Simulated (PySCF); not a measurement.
# C₂H₉GaS₃Si, a complex of two parts: NMR shifts and interaction energy, part 2 of 4

PySCF 2.14.0. Atoms count from 0, parts from 1. The steps go on from the part before.

## (5) Interaction energy: PBE0-D3(BJ)/def2-SVP, 600 fs

What the job is given:

```
{"job": {"kind": "inter", "xc": "PBE0", "basis": "def2-SVP", "disp": "d3bj"}, "charge": 0, "multiplicity": 1, "parts": [{"atoms": "0-12", "charge": 0, "multiplicity": 1}, {"atoms": "13-15", "charge": 0, "multiplicity": 1}]}
C      0.411466     0.528516     1.999684
Si    -0.868139     1.248772     0.761644
C     -2.250246    -0.052933     0.494757
S     -1.640991    -1.514731    -0.488683
Ga    -0.564500    -0.269115    -1.960162
S      0.191376     1.601809    -1.077996
H      0.060064     0.481997     3.024091
H      1.355667     1.092955     1.964156
H      0.619544    -0.516316     1.730663
H     -1.389010     2.547709     1.203885
H     -2.569577    -0.524910     1.434486
H     -3.133291     0.327221     0.051377
H     -0.661761    -0.327649    -3.531604
S      1.835100    -1.416696    -1.871166
H      2.337214    -0.385062    -2.513948
H      2.118961    -0.823369    -0.699189
```

Method: PBE0-D3(BJ)/def2-SVP interaction energy, counterpoise and uncorrected, gas phase.

The log of the run:

```text
part 1, own basis, geometry of the cluster
coarse grid: 54128 points
cycle   1  E = -3089.8001009092  dE = -6.879e-02  |g| = 6.041e-01  |ddm| = 3.755e+00
cycle   2  E = -3089.7521750059  dE =  4.793e-02  |g| = 7.925e-01  |ddm| = 1.370e+00
cycle   3  E = -3089.8741964590  dE = -1.220e-01  |g| = 5.453e-02  |ddm| = 8.194e-01
cycle   4  E = -3089.8749017233  dE = -7.053e-04  |g| = 2.101e-02  |ddm| = 8.862e-02
cycle   5  E = -3089.8750218544  dE = -1.201e-04  |g| = 4.901e-03  |ddm| = 2.721e-02
cycle   6  E = -3089.8750285810  dE = -6.727e-06  |g| = 1.095e-03  |ddm| = 6.960e-03
final grid: 108728 points
cycle   7  E = -3089.8750173820  dE =  1.802e-07  |g| = 1.398e-03  |ddm| = 4.242e-03
cycle   8  E = -3089.8750168004  dE =  5.816e-07  |g| = 1.965e-03  |ddm| = 4.751e-03
cycle   9  E = -3089.8750180355  dE = -1.235e-06  |g| = 1.577e-04  |ddm| = 2.715e-03
cycle  10  E = -3089.8750180412  dE = -5.602e-09  |g| = 1.733e-05  |ddm| = 1.630e-04
cycle  11  E = -3089.8750180413  dE = -1.146e-10  |g| = 5.231e-06  |ddm| = 2.286e-05
converged SCF energy = -3089.8750180413

part 2, own basis, geometry of the cluster
coarse grid: 2864 points
cycle   1  E = -399.0751407727  dE = -8.026e-02  |g| = 1.638e-01  |ddm| = 1.394e+00
cycle   2  E = -399.0787933349  dE = -3.653e-03  |g| = 1.412e-01  |ddm| = 4.493e-01
cycle   3  E = -399.0848748738  dE = -6.082e-03  |g| = 3.524e-03  |ddm| = 2.051e-01
cycle   4  E = -399.0848780141  dE = -3.140e-06  |g| = 5.843e-04  |ddm| = 3.555e-03
final grid: 22496 points
cycle   5  E = -399.1195699586  dE = -4.275e-06  |g| = 2.687e-03  |ddm| = 1.398e-02
cycle   6  E = -399.1195706681  dE = -7.096e-07  |g| = 2.144e-03  |ddm| = 7.064e-03
cycle   7  E = -399.1195719875  dE = -1.319e-06  |g| = 7.499e-05  |ddm| = 3.168e-03
cycle   8  E = -399.1195719894  dE = -1.909e-09  |g| = 1.214e-05  |ddm| = 9.311e-05
cycle   9  E = -399.1195719895  dE = -4.786e-11  |g| = 8.574e-07  |ddm| = 1.209e-05
converged SCF energy = -399.1195719895

part 1, own basis, relaxed alone: E = -3089.8840629986 (as before)

part 2, own basis, relaxed alone: E = -399.1198285415 (as before)

cluster
final grid: 131224 points
cycle   1  E = -3489.0094784420  dE = -2.828e-02  |g| = 8.311e-02  |ddm| = 8.232e-01
cycle   2  E = -3489.0104127638  dE = -9.343e-04  |g| = 6.743e-02  |ddm| = 2.497e-01
cycle   3  E = -3489.0119025110  dE = -1.490e-03  |g| = 1.326e-02  |ddm| = 1.134e-01
cycle   4  E = -3489.0119440848  dE = -4.157e-05  |g| = 4.058e-03  |ddm| = 1.999e-02
cycle   5  E = -3489.0119467936  dE = -2.709e-06  |g| = 1.221e-03  |ddm| = 5.448e-03
cycle   6  E = -3489.0119471625  dE = -3.689e-07  |g| = 1.335e-04  |ddm| = 1.676e-03
cycle   7  E = -3489.0119471674  dE = -4.914e-09  |g| = 6.536e-05  |ddm| = 3.261e-04
cycle   8  E = -3489.0119471688  dE = -1.330e-09  |g| = 1.592e-05  |ddm| = 1.116e-04
cycle   9  E = -3489.0119471689  dE = -7.822e-11  |g| = 4.509e-06  |ddm| = 2.634e-05
converged SCF energy = -3489.0119471689

part 1 in the basis of the cluster
final grid: 131224 points
cycle   1  E = -3089.8764283725  dE = -1.414e-03  |g| = 3.141e-03  |ddm| = 3.347e-01
cycle   2  E = -3089.8764338913  dE = -5.519e-06  |g| = 2.011e-03  |ddm| = 1.975e-02
cycle   3  E = -3089.8764349536  dE = -1.062e-06  |g| = 1.087e-03  |ddm| = 4.609e-03
cycle   4  E = -3089.8764352599  dE = -3.064e-07  |g| = 3.190e-04  |ddm| = 1.428e-03
cycle   5  E = -3089.8764352747  dE = -1.474e-08  |g| = 2.525e-05  |ddm| = 2.791e-04
cycle   6  E = -3089.8764352749  dE = -1.810e-10  |g| = 8.217e-06  |ddm| = 4.118e-05
converged SCF energy = -3089.8764352749

part 2 in the basis of the cluster
final grid: 131224 points
cycle   1  E = -399.1233568646  dE = -3.801e-03  |g| = 1.238e-02  |ddm| = 3.753e-01
cycle   2  E = -399.1234194469  dE = -6.258e-05  |g| = 8.008e-03  |ddm| = 4.371e-02
cycle   3  E = -399.1234390944  dE = -1.965e-05  |g| = 1.450e-03  |ddm| = 1.548e-02
cycle   4  E = -399.1234398859  dE = -7.916e-07  |g| = 1.338e-04  |ddm| = 3.150e-03
cycle   5  E = -399.1234398920  dE = -6.052e-09  |g| = 1.717e-05  |ddm| = 1.921e-04
cycle   6  E = -399.1234398921  dE = -1.205e-10  |g| = 3.021e-06  |ddm| = 3.790e-05
converged SCF energy = -399.1234398921

Interaction energy (kcal/mol)
  counterpoise      -10.740
  uncorrected       -14.068
  dispersion part    -3.164
  deformation         5.795
  binding            -4.945

Decomposition of the uncorrected value (kcal/mol)
  electrostatic     -26.702
  Pauli              35.092
  orbital           -19.294
  dispersion         -3.164

Charge of each part in the cluster: -0.119 0.119
```

Run time: 47 s. Hardware: 1 thread of Intel Xeon Platinum 8488C, shared host; peak memory 0.77 GiB.

Counterpoise interaction energy: -10.74 kcal/mol.

## (6) Shielding tensors: 825 fs

What the job is given:

```
{"job": {"kind": "nmr", "xc": "PBE0", "basis": "pcSseg-1", "pop": false}, "charge": 0, "multiplicity": 1, "parts": [{"atoms": "0-12", "charge": 0, "multiplicity": 1}, {"atoms": "13-15", "charge": 0, "multiplicity": 1}]}
C      0.437878     0.927037     2.107855
Si    -0.990257     1.316189     0.870737
C     -2.280316    -0.102869     0.755072
S     -2.124424    -1.278100    -0.633664
Ga    -0.605223    -0.264419    -1.872818
S     -0.002299     1.736923    -0.999349
H     -0.023507     0.699462     3.067725
H      1.073458     1.784324     2.210498
H      1.009281     0.060670     1.791266
H     -1.681725     2.544135     1.173465
H     -2.314500    -0.740176     1.644904
H     -3.299699     0.338546     0.728682
H     -0.572501    -0.657459    -3.451583
S      1.980877    -1.225151    -1.814645
H      2.183932    -0.096008    -2.501765
H      2.595749    -0.704502    -0.789429
```

Level: GIAO PBE0/pcSseg-1 NMR shielding, non-relativistic, gas phase.

The log of the run:

```text
coarse grid: 65384 points
cycle   1  E = -3489.3705519185  dE = -7.751e-02  |g| = 1.054e+00  |ddm| = 3.839e+00
cycle   2  E = -3489.2881375640  dE =  8.241e-02  |g| = 1.280e+00  |ddm| = 1.539e+00
cycle   3  E = -3489.4933052720  dE = -2.052e-01  |g| = 1.120e-01  |ddm| = 1.002e+00
cycle   4  E = -3489.4957073098  dE = -2.402e-03  |g| = 4.073e-02  |ddm| = 1.765e-01
cycle   5  E = -3489.4962093471  dE = -5.020e-04  |g| = 6.070e-03  |ddm| = 5.629e-02
cycle   6  E = -3489.4962178818  dE = -8.535e-06  |g| = 2.533e-03  |ddm| = 8.618e-03
final grid: 131224 points
cycle   7  E = -3489.4962410154  dE =  8.631e-07  |g| = 3.130e-03  |ddm| = 6.194e-03
cycle   8  E = -3489.4962388436  dE =  2.172e-06  |g| = 4.203e-03  |ddm| = 7.223e-03
cycle   9  E = -3489.4962436635  dE = -4.820e-06  |g| = 3.363e-04  |ddm| = 4.214e-03
cycle  10  E = -3489.4962436923  dE = -2.885e-08  |g| = 3.517e-05  |ddm| = 3.764e-04
cycle  11  E = -3489.4962436927  dE = -3.211e-10  |g| = 7.199e-06  |ddm| = 3.923e-05
converged SCF energy = -3489.4962436927

GIAO shielding tensors (ppm)
atom      isotropic    diamagn.    paramagn.     s11        s22        s33       span
  0 C      180.974     253.624     -72.651    169.317    177.456    196.148     26.831
  1 Si     326.990     879.041    -552.051    239.270    357.146    384.553    145.283
  2 C      167.028     254.425     -87.397    141.647    171.731    187.707     46.060
  3 S      602.542    1058.254    -455.713    550.591    591.335    665.699    115.109
  4 Ga    1334.183    2639.737   -1305.554   1180.534   1347.744   1474.272    293.737
  5 S      706.044    1061.256    -355.212    582.093    750.505    785.535    203.442
  6 H       31.601      29.469       2.133     26.292     28.419     40.093     13.801
  7 H       31.538      30.382       1.156     26.814     29.171     38.628     11.814
  8 H       31.527      33.581      -2.055     26.934     32.082     35.564      8.629
  9 H       26.433      28.991      -2.558     22.347     23.718     33.234     10.886
 10 H       29.259      31.444      -2.185     22.766     27.239     37.773     15.007
 11 H       28.979      28.744       0.235     22.076     26.701     38.161     16.085
 12 H       25.095      27.410      -2.315     17.973     20.980     36.332     18.359
 13 S      635.128    1057.265    -422.137    495.073    668.173    742.138    247.066
 14 H       29.663      30.105      -0.442     23.975     28.110     36.903     12.928
 15 H       30.325      31.838      -1.513     24.400     27.113     39.463     15.063
```

Run time: 43 s. Hardware: 1 thread of Intel Xeon Platinum 8488C, shared host; peak memory 1.2 GiB.

In short: δ C2 19.9, C0 6.0, Si1 22.2, S3 -99, H12 6.62, H9 5.28 ppm.

## (7) Counterpoise and decomposition: PBE0-D3(BJ)/def2-SVP, 825 fs

Same as in step 6 but for these lines:

```diff
@@ -1,2 +1,2 @@
-{"job": {"kind": "nmr", "xc": "PBE0", "basis": "pcSseg-1", "pop": false}, "charge": 0, "multiplicity": 1, "parts": [{"atoms": "0-12", "charge": 0, "multiplicity": 1}, {"atoms": "13-15", "charge": 0, "multiplicity": 1}]}
+{"job": {"kind": "inter", "xc": "PBE0", "basis": "def2-SVP", "disp": "d3bj"}, "charge": 0, "multiplicity": 1, "parts": [{"atoms": "0-12", "charge": 0, "multiplicity": 1}, {"atoms": "13-15", "charge": 0, "multiplicity": 1}]}
 C      0.437878     0.927037     2.107855
```

With the program's defaults for keys left out, this is: PBE0-D3(BJ)/def2-SVP interaction energy, counterpoise and uncorrected, gas phase.

The log of the run:

```text
part 1, own basis, geometry of the cluster
coarse grid: 54128 points
cycle   1  E = -3089.7953265929  dE = -1.088e-01  |g| = 6.061e-01  |ddm| = 3.739e+00
cycle   2  E = -3089.7380439866  dE =  5.728e-02  |g| = 8.116e-01  |ddm| = 1.411e+00
cycle   3  E = -3089.8721301136  dE = -1.341e-01  |g| = 5.968e-02  |ddm| = 8.663e-01
cycle   4  E = -3089.8730441274  dE = -9.140e-04  |g| = 2.203e-02  |ddm| = 9.868e-02
cycle   5  E = -3089.8731796811  dE = -1.356e-04  |g| = 5.353e-03  |ddm| = 2.904e-02
cycle   6  E = -3089.8731876376  dE = -7.957e-06  |g| = 1.004e-03  |ddm| = 6.862e-03
final grid: 108728 points
cycle   7  E = -3089.8732050895  dE =  2.938e-08  |g| = 1.156e-03  |ddm| = 3.290e-03
cycle   8  E = -3089.8732048150  dE =  2.745e-07  |g| = 1.528e-03  |ddm| = 3.321e-03
cycle   9  E = -3089.8732055078  dE = -6.928e-07  |g| = 1.477e-04  |ddm| = 1.842e-03
cycle  10  E = -3089.8732055118  dE = -3.984e-09  |g| = 1.102e-05  |ddm| = 1.411e-04
cycle  11  E = -3089.8732055118  dE = -5.230e-11  |g| = 5.117e-06  |ddm| = 2.046e-05
converged SCF energy = -3089.8732055118

part 2, own basis, geometry of the cluster
coarse grid: 2864 points
cycle   1  E = -399.0747424308  dE = -7.125e-02  |g| = 1.625e-01  |ddm| = 1.399e+00
cycle   2  E = -399.0784120518  dE = -3.670e-03  |g| = 1.390e-01  |ddm| = 4.466e-01
cycle   3  E = -399.0842577266  dE = -5.846e-03  |g| = 3.509e-03  |ddm| = 2.023e-01
cycle   4  E = -399.0842607742  dE = -3.048e-06  |g| = 6.652e-04  |ddm| = 3.520e-03
final grid: 22496 points
cycle   5  E = -399.1189828667  dE = -4.005e-06  |g| = 2.588e-03  |ddm| = 1.362e-02
cycle   6  E = -399.1189835305  dE = -6.639e-07  |g| = 2.059e-03  |ddm| = 6.758e-03
cycle   7  E = -399.1189847481  dE = -1.218e-06  |g| = 6.661e-05  |ddm| = 3.042e-03
cycle   8  E = -399.1189847496  dE = -1.492e-09  |g| = 1.165e-05  |ddm| = 8.335e-05
cycle   9  E = -399.1189847497  dE = -4.491e-11  |g| = 7.737e-07  |ddm| = 1.123e-05
converged SCF energy = -399.1189847497

part 1, own basis, relaxed alone: E = -3089.8840629986 (as before)

part 2, own basis, relaxed alone: E = -399.1198285415 (as before)

cluster
final grid: 131224 points
cycle   1  E = -3489.0046256294  dE = -2.300e-02  |g| = 6.925e-02  |ddm| = 6.820e-01
cycle   2  E = -3489.0053361555  dE = -7.105e-04  |g| = 5.470e-02  |ddm| = 2.002e-01
cycle   3  E = -3489.0063226715  dE = -9.865e-04  |g| = 9.906e-03  |ddm| = 9.058e-02
cycle   4  E = -3489.0063523228  dE = -2.965e-05  |g| = 3.680e-03  |ddm| = 1.928e-02
cycle   5  E = -3489.0063558578  dE = -3.535e-06  |g| = 1.117e-03  |ddm| = 5.987e-03
cycle   6  E = -3489.0063561866  dE = -3.288e-07  |g| = 1.932e-04  |ddm| = 1.320e-03
cycle   7  E = -3489.0063561964  dE = -9.826e-09  |g| = 7.859e-05  |ddm| = 3.088e-04
cycle   8  E = -3489.0063561981  dE = -1.746e-09  |g| = 1.259e-05  |ddm| = 1.018e-04
cycle   9  E = -3489.0063561982  dE = -2.819e-11  |g| = 3.978e-06  |ddm| = 2.361e-05
converged SCF energy = -3489.0063561982

part 1 in the basis of the cluster
final grid: 131224 points
cycle   1  E = -3089.8743329972  dE = -1.130e-03  |g| = 2.799e-03  |ddm| = 2.627e-01
cycle   2  E = -3089.8743373911  dE = -4.394e-06  |g| = 1.947e-03  |ddm| = 1.495e-02
cycle   3  E = -3089.8743384915  dE = -1.100e-06  |g| = 9.151e-04  |ddm| = 4.251e-03
cycle   4  E = -3089.8743387279  dE = -2.363e-07  |g| = 3.238e-04  |ddm| = 1.304e-03
cycle   5  E = -3089.8743387421  dE = -1.424e-08  |g| = 1.817e-05  |ddm| = 2.492e-04
cycle   6  E = -3089.8743387422  dE = -9.277e-11  |g| = 8.452e-06  |ddm| = 3.439e-05
converged SCF energy = -3089.8743387422

part 2 in the basis of the cluster
final grid: 131224 points
cycle   1  E = -399.1223396478  dE = -3.373e-03  |g| = 1.128e-02  |ddm| = 3.258e-01
cycle   2  E = -399.1223961803  dE = -5.653e-05  |g| = 6.937e-03  |ddm| = 4.113e-02
cycle   3  E = -399.1224108085  dE = -1.463e-05  |g| = 1.385e-03  |ddm| = 1.305e-02
cycle   4  E = -399.1224115134  dE = -7.050e-07  |g| = 1.483e-04  |ddm| = 3.017e-03
cycle   5  E = -399.1224115210  dE = -7.527e-09  |g| = 1.568e-05  |ddm| = 2.003e-04
cycle   6  E = -399.1224115211  dE = -1.031e-10  |g| = 4.293e-06  |ddm| = 3.441e-05
converged SCF energy = -399.1224115211

Interaction energy (kcal/mol)
  counterpoise       -8.733
  uncorrected       -11.607
  dispersion part    -2.705
  deformation         7.597
  binding            -1.135

Decomposition of the uncorrected value (kcal/mol)
  electrostatic     -20.167
  Pauli              26.781
  orbital           -15.516
  dispersion         -2.705

Charge of each part in the cluster: -0.107 0.107
```

Wall time 45 s (1 thread of Intel Xeon Platinum 8488C, shared host); peak memory 0.77 GiB.

Counterpoise interaction energy: -8.73 kcal/mol.

## (8) NMR shieldings: 1050 fs

What the job is given:

```
{"job": {"kind": "nmr", "xc": "PBE0", "basis": "pcSseg-1", "pop": false}, "charge": 0, "multiplicity": 1, "parts": [{"atoms": "0-12", "charge": 0, "multiplicity": 1}, {"atoms": "13-15", "charge": 0, "multiplicity": 1}]}
C      0.385593     1.253611     2.406564
Si    -0.827965     1.546031     0.952405
C     -2.009822     0.025008     0.968356
S     -1.753929    -1.377788    -0.226479
Ga    -0.569830    -0.206413    -1.700445
S      0.353972     1.686684    -0.870321
H     -0.077361     0.933832     3.343017
H      0.960345     2.170518     2.547958
H      1.155901     0.516087     2.187051
H     -1.693916     2.684999     0.897369
H     -2.016734    -0.508496     1.889104
H     -3.051691     0.379507     0.771417
H     -0.604046    -0.522435    -3.234768
S      1.895388    -1.548629    -1.695680
H      2.213583    -0.460861    -2.369926
H      2.381505    -1.054320    -0.563634
```

Level: GIAO PBE0/pcSseg-1 NMR shielding, non-relativistic, gas phase.

The log of the run:

```text
coarse grid: 65384 points
cycle   1  E = -3489.3672795694  dE = -1.113e-01  |g| = 1.055e+00  |ddm| = 3.833e+00
cycle   2  E = -3489.2829439440  dE =  8.434e-02  |g| = 1.283e+00  |ddm| = 1.552e+00
cycle   3  E = -3489.4894722093  dE = -2.065e-01  |g| = 1.118e-01  |ddm| = 1.014e+00
cycle   4  E = -3489.4919311739  dE = -2.459e-03  |g| = 4.009e-02  |ddm| = 1.791e-01
cycle   5  E = -3489.4924178461  dE = -4.867e-04  |g| = 5.530e-03  |ddm| = 5.626e-02
cycle   6  E = -3489.4924251732  dE = -7.327e-06  |g| = 2.423e-03  |ddm| = 9.094e-03
final grid: 131224 points
cycle   7  E = -3489.4924459696  dE =  6.052e-07  |g| = 2.879e-03  |ddm| = 6.722e-03
cycle   8  E = -3489.4924444591  dE =  1.510e-06  |g| = 3.691e-03  |ddm| = 7.440e-03
cycle   9  E = -3489.4924483252  dE = -3.866e-06  |g| = 2.983e-04  |ddm| = 4.191e-03
cycle  10  E = -3489.4924483446  dE = -1.946e-08  |g| = 3.662e-05  |ddm| = 2.983e-04
cycle  11  E = -3489.4924483450  dE = -3.483e-10  |g| = 6.506e-06  |ddm| = 4.513e-05
converged SCF energy = -3489.4924483450

GIAO shielding tensors (ppm)
atom      isotropic    diamagn.    paramagn.     s11        s22        s33       span
  0 C      181.396     252.649     -71.252    164.980    177.393    201.815     36.835
  1 Si     326.475     879.031    -552.555    235.598    341.197    402.631    167.033
  2 C      163.913     254.489     -90.576    131.577    176.482    183.681     52.104
  3 S      611.173    1059.195    -448.021    540.285    612.094    681.141    140.856
  4 Ga    1320.977    2640.753   -1319.776   1142.466   1349.430   1471.035    328.569
  5 S      710.710    1061.487    -350.777    601.021    739.243    791.866    190.845
  6 H       31.211      28.754       2.457     25.904     28.051     39.679     13.776
  7 H       31.028      28.269       2.759     26.199     28.331     38.554     12.355
  8 H       31.247      33.177      -1.930     26.754     31.358     35.630      8.876
  9 H       26.471      28.904      -2.433     22.099     23.885     33.429     11.330
 10 H       29.793      32.716      -2.923     22.862     28.362     38.155     15.293
 11 H       28.629      29.537      -0.908     21.327     27.292     37.267     15.940
 12 H       25.526      28.743      -3.217     18.167     20.614     37.797     19.630
 13 S      640.125    1057.371    -417.246    519.099    645.940    755.336    236.237
 14 H       30.095      30.850      -0.755     23.866     28.793     37.627     13.761
 15 H       30.021      31.269      -1.248     24.178     27.641     38.244     14.066
```

It took 43 s on 1 thread of Intel Xeon Platinum 8488C, shared host; peak memory 1 GiB.

In short: δ C2 23.0, C0 5.5, Si1 22.7, S3 -107, H12 6.19, H9 5.25 ppm.

(Continued in part 3 of 4.)
